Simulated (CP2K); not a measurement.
**C2H4BrFSi (SMILES FC1(Br)C[SiH2]1): MNDO**

Aim: the energy change on altering one bond length of C2H4BrFSi at MNDO, from 2 runs. 

The results are computed with CP2K 2026.2.

2 further runs of the same task are left out: 1 that didn't finish, 1 set aside as unsound or not needed.

## (1) The molecule

C2H4BrFSi: 9 atoms, total charge 0, spin state singlet. As SMILES, `FC1(Br)C[SiH2]1`. The shape comes from a force field and isn't a relaxed structure.

Bond lengths: F1–C2 1.346 Å, C2–Br3 1.886 Å, C2–C4 1.519 Å, C2–Si5 1.856 Å, C4–Si5 1.887 Å, C4–H6 1.024 Å, C4–H7 1.108 Å, Si5–H8 1.448 Å, Si5–H9 1.488 Å. Some angles: F1–C2–Br3 114.0°, F1–C2–C4 119.5°, F1–C2–Si5 115.2°, Br3–C2–C4 116.1°, Br3–C2–Si5 117.0°, C4–C2–Si5 67.1°, C2–C4–Si5 65.0°, C2–Si5–C4 47.9°, C2–C4–H6 122.6°, C2–C4–H7 113.1°.

## (2) Energy and forces at MNDO

mol.inp

```
&GLOBAL
  PROJECT_NAME mol
  RUN_TYPE ENERGY_FORCE
  PRINT_LEVEL MEDIUM
&END

&FORCE_EVAL
  METHOD QUICKSTEP
  &DFT
    &QS
      METHOD MNDO
      EPS_DEFAULT 1.0E-10
      &SE
        &COULOMB
          CUTOFF [angstrom] 50
          RC_RANGE [angstrom] 0
        &END
        &EXCHANGE
          CUTOFF [angstrom] 50
          RC_RANGE [angstrom] 0
        &END
      &END
    &END
    &POISSON
      PERIODIC NONE
      POISSON_SOLVER ANALYTIC
    &END
    &SCF
      SCF_GUESS ATOMIC
      EPS_SCF 1.0E-07
      MAX_SCF 80
      &DIAGONALIZATION
        ALGORITHM STANDARD
      &END
      &MIXING
        METHOD DIRECT_P_MIXING
        ALPHA 0.4
      &END
    &END
    &PRINT
      &MOMENTS
        PERIODIC F
        REFERENCE COM
        MAX_MOMENT 1
      &END
      &MO ON
        ENERGIES T
        OCCUPATION_NUMBERS T
        NDIGITS 6
        &EACH
          QS_SCF 0
        &END
        ADD_LAST NUMERIC
      &END
      &HIRSHFELD OFF
      &END
    &END
  &END
  &SUBSYS
    &CELL
      ABC 15.7 15.2 15.6
      PERIODIC NONE
    &END
    &COORD
      F     -1.807600     0.003100     0.956100
      C     -0.484200     0.186700     0.790500
      Br     0.414300     0.741200     2.352900
      C      0.033800     0.758600    -0.517700
      Si     0.365200    -1.082000    -0.265200
      H      0.831000     1.399800    -0.561400
      H     -0.765900     0.925000    -1.265600
      H     -0.347500    -1.811200    -1.292800
      H      1.849400    -1.167400    -0.213900
    &END
    &TOPOLOGY
      &CENTER_COORDINATES
      &END
    &END
  &END
  &PRINT
    &FORCES ON
    &END
  &END
&END
```

Started as:

```bash
$ OMP_NUM_THREADS=1 cp2k.psmp mol.inp > mol.out
```

Output:

```text
CP2K| version string:                                       CP2K version 2026.2
[...]
 GLOBAL| Method name                                                        CP2K
[...]
 GLOBAL| Run type                                                   ENERGY_FORCE
[...]
                             - Atoms:                                          9
[...]
                             - Spherical basis functions:                     24
[...]
 Number of electrons:                                                         30
[...]
     1 P_Mix/Diag. 0.40E+00    0.0     0.72225497       -39.3079805180 -3.93E+01
[...]
    25 DIIS/Diag.  0.49E-07    0.0     0.00000002       -45.0474289739  0.00E+00
  *** SCF run converged in    25 steps ***
  Core-core repulsion energy [eV]:                           2117.54316778674183
  Core Hamiltonian energy [eV]:                             -1995.65874213683537
  Two-electron integral energy [eV]:                        -2695.37461442186304
  Electronic energy [eV]:                                   -3343.34604934776689
  Total energy [eV]:                                        -1225.80288156102529
  Atomic reference energy [eV]:                              1225.36810691874666
  Heat of formation [kcal/mol]:                               -10.02614222872867
[...]
 SE_DIPOLE| Moment [Debye]         -1.64452013       2.60754348       1.75013856
 SE_DIPOLE| Derivative [a.u.]       0.00000000       0.00000000       0.00000000
 ENERGY| Total FORCE_EVAL ( QS ) energy [hartree]            -45.047428973946978
 FORCES| Atomic forces [hartree/bohr]
 FORCES|   Atom     x               y               z               |f|
 FORCES|      1  1.07997096E-02  1.68421203E-02  3.84736064E-03   2.03738295E-02
 FORCES|      2 -9.23525966E-03 -3.05129763E-02  1.28608247E-02   3.43763372E-02
 FORCES|      3 -4.39340554E-03  2.31893201E-03 -7.32926196E-04   5.02161714E-03
 FORCES|      4 -4.92678683E-02 -7.52416295E-02 -1.38955916E-02   9.10039181E-02
 FORCES|      5  3.35721106E-02  3.63491996E-02 -3.98801106E-02   6.35513505E-02
 FORCES|      6  3.79267654E-02  4.35615663E-02  1.81459078E-03   5.77870429E-02
 FORCES|      7  6.90674607E-03  1.19236365E-02  2.94671190E-03   1.40911092E-02
 FORCES|      8  1.28781122E-02  4.61739199E-03  2.76953314E-02   3.08900869E-02
 FORCES|      9 -3.91869104E-02 -9.85824092E-03  5.34380904E-03   4.07597247E-02
 FORCES| Sum     1.72084569E-15 -1.02695630E-15  1.94289029E-16
 FORCES| Total atomic force                                       2.01337958E-15
[...]
```

It took 0.42 s on 1 thread of Arm Neoverse N1, shared host; peak memory 0.14 GiB.

## (3) The distorted shape at the same level

mol.inp

```
&GLOBAL
   PROJECT_NAME mol
   RUN_TYPE ENERGY_FORCE
   PRINT_LEVEL MEDIUM
&END
&FORCE_EVAL
   METHOD Quickstep
   &DFT
      # Quickstep
      &QS
         METHOD MNDO
         EPS_DEFAULT 1.0E-10
         &SE
            &COULOMB
               CUTOFF [angstrom] 50
               RC_RANGE [angstrom] 0
            &END
            &EXCHANGE
               CUTOFF [angstrom] 50
               RC_RANGE [angstrom] 0
            &END
         &END
      &END
      # no periodic images
      &POISSON
         PERIODIC NONE
         POISSON_SOLVER ANALYTIC
      &END
      &SCF
         SCF_GUESS ATOMIC
         EPS_SCF 1.0E-07
         MAX_SCF 80
         &DIAGONALIZATION
            ALGORITHM STANDARD
         &END
         &MIXING
            METHOD DIRECT_P_MIXING
            ALPHA 0.4
         &END
      &END
      # extra output
      &PRINT
         &MOMENTS
            PERIODIC F
            REFERENCE COM
            MAX_MOMENT 1
         &END
         &MO ON
            ENERGIES T
            OCCUPATION_NUMBERS T
            NDIGITS 6
            &EACH
               QS_SCF 0
            &END
            ADD_LAST NUMERIC
         &END
         &HIRSHFELD OFF
         &END
      &END
   &END
   &SUBSYS
      # box in angstrom
      &CELL
         ABC 15.9 15.2 15.6
         PERIODIC NONE
      &END
      &COORD
         F     -2.072321    -0.033626     0.989225
         C     -0.484200     0.186700     0.790500
         Br     0.414300     0.741200     2.352900
         C      0.033800     0.758600    -0.517700
         Si     0.365200    -1.082000    -0.265200
         H      0.831000     1.399800    -0.561400
         H     -0.765900     0.925000    -1.265600
         H     -0.347500    -1.811200    -1.292800
         H      1.849400    -1.167400    -0.213900
      &END
      &TOPOLOGY
         &CENTER_COORDINATES
         &END
      &END
   &END
   # extra output
   &PRINT
      &FORCES ON
      &END
   &END
&END
```

Started as:

```bash
$ OMP_NUM_THREADS=1 cp2k.psmp mol.inp > mol.out
```

Output:

```text
CP2K| version string:                                       CP2K version 2026.2
[...]
 GLOBAL| Method name                                                        CP2K
[...]
 GLOBAL| Run type                                                   ENERGY_FORCE
[...]
                             - Atoms:                                          9
[...]
                             - Spherical basis functions:                     24
[...]
 Number of electrons:                                                         30
[...]
     1 P_Mix/Diag. 0.40E+00    0.0     0.71605425       -39.5264805041 -3.95E+01
[...]
    21 DIIS/Diag.  0.63E-07    0.0     0.00000006       -44.9875961715 -1.85E-13
  *** SCF run converged in    21 steps ***
  Core-core repulsion energy [eV]:                           2041.26717584402309
  Core Hamiltonian energy [eV]:                             -1994.03242606522053
  Two-electron integral energy [eV]:                        -2542.81899596923768
  Electronic energy [eV]:                                   -3265.44192404983960
  Total energy [eV]:                                        -1224.17474820581629
  Atomic reference energy [eV]:                              1225.36810691874666
  Heat of formation [kcal/mol]:                                27.51950786051279
[...]
 SE_DIPOLE| Moment [Debye]         -2.71802268       2.55542317       1.82328141
 SE_DIPOLE| Derivative [a.u.]       0.00000000       0.00000000       0.00000000
 ENERGY| Total FORCE_EVAL ( QS ) energy [hartree]            -44.987596171477470
 FORCES| Atomic forces [hartree/bohr]
 FORCES|   Atom     x               y               z               |f|
 FORCES|      1  1.63130594E-01  3.35900643E-02 -1.89554451E-02   1.67628136E-01
 FORCES|      2 -1.20916647E-01 -4.17751375E-02  2.92744360E-02   1.31236391E-01
 FORCES|      3 -1.90141275E-02 -2.18477795E-03 -1.05174535E-02   2.18386613E-02
 FORCES|      4 -6.15373174E-02 -7.88732064E-02 -4.51385281E-03   1.00140896E-01
 FORCES|      5  1.97451188E-02  3.84344107E-02 -3.50769264E-02   5.56548686E-02
 FORCES|      6  3.74446205E-02  4.45846870E-02  2.52083871E-03   5.82773417E-02
 FORCES|      7  6.91050897E-03  1.11900036E-02  3.53850113E-03   1.36195560E-02
 FORCES|      8  1.36074955E-02  4.75976216E-03  2.76836603E-02   3.12122463E-02
 FORCES|      9 -3.93702452E-02 -9.72580595E-03  6.04624157E-03   4.10020066E-02
 FORCES| Sum     1.24900090E-15 -4.16333634E-16 -9.71445147E-17
 FORCES| Total atomic force                                       1.32014166E-15
[...]
```

Run time: 0.42 s. Hardware: 1 thread of Arm Neoverse N1, shared host; peak memory 0.14 GiB.

## (4) Outcome

Level: MNDO.

| quantity | value |
| --- | --- |
| first shape: total energy | -45.04743 Eh |
| first shape: dipole moment | 3.54 D |
| first shape: HOMO energy | -9.59 eV |
| first shape: heat of formation at this unrelaxed shape | -10.0 kcal/mol |
| first shape: largest force on an atom | 4.680 eV/Å |
| distorted shape: total energy | -44.98760 Eh |
| distorted shape: dipole moment | 4.15 D |
| distorted shape: HOMO energy | -9.81 eV |
| distorted shape: heat of formation at this unrelaxed shape | 27.5 kcal/mol |
| distorted shape: largest force on an atom | 8.620 eV/Å |
| energy change with the F1–C2 bond stretched from 1.346 to 1.616 Å | 1.628 eV |

What this shows: With the F1–C2 bond stretched from 1.346 to 1.616 Å the energy rises by 1.63 eV (157 kJ/mol). The first shape isn't relaxed at this level, so the change isn't measured from a minimum. The largest force (first shape) is 4.68 eV/Å: the shape isn't a stationary point for this species at this level.
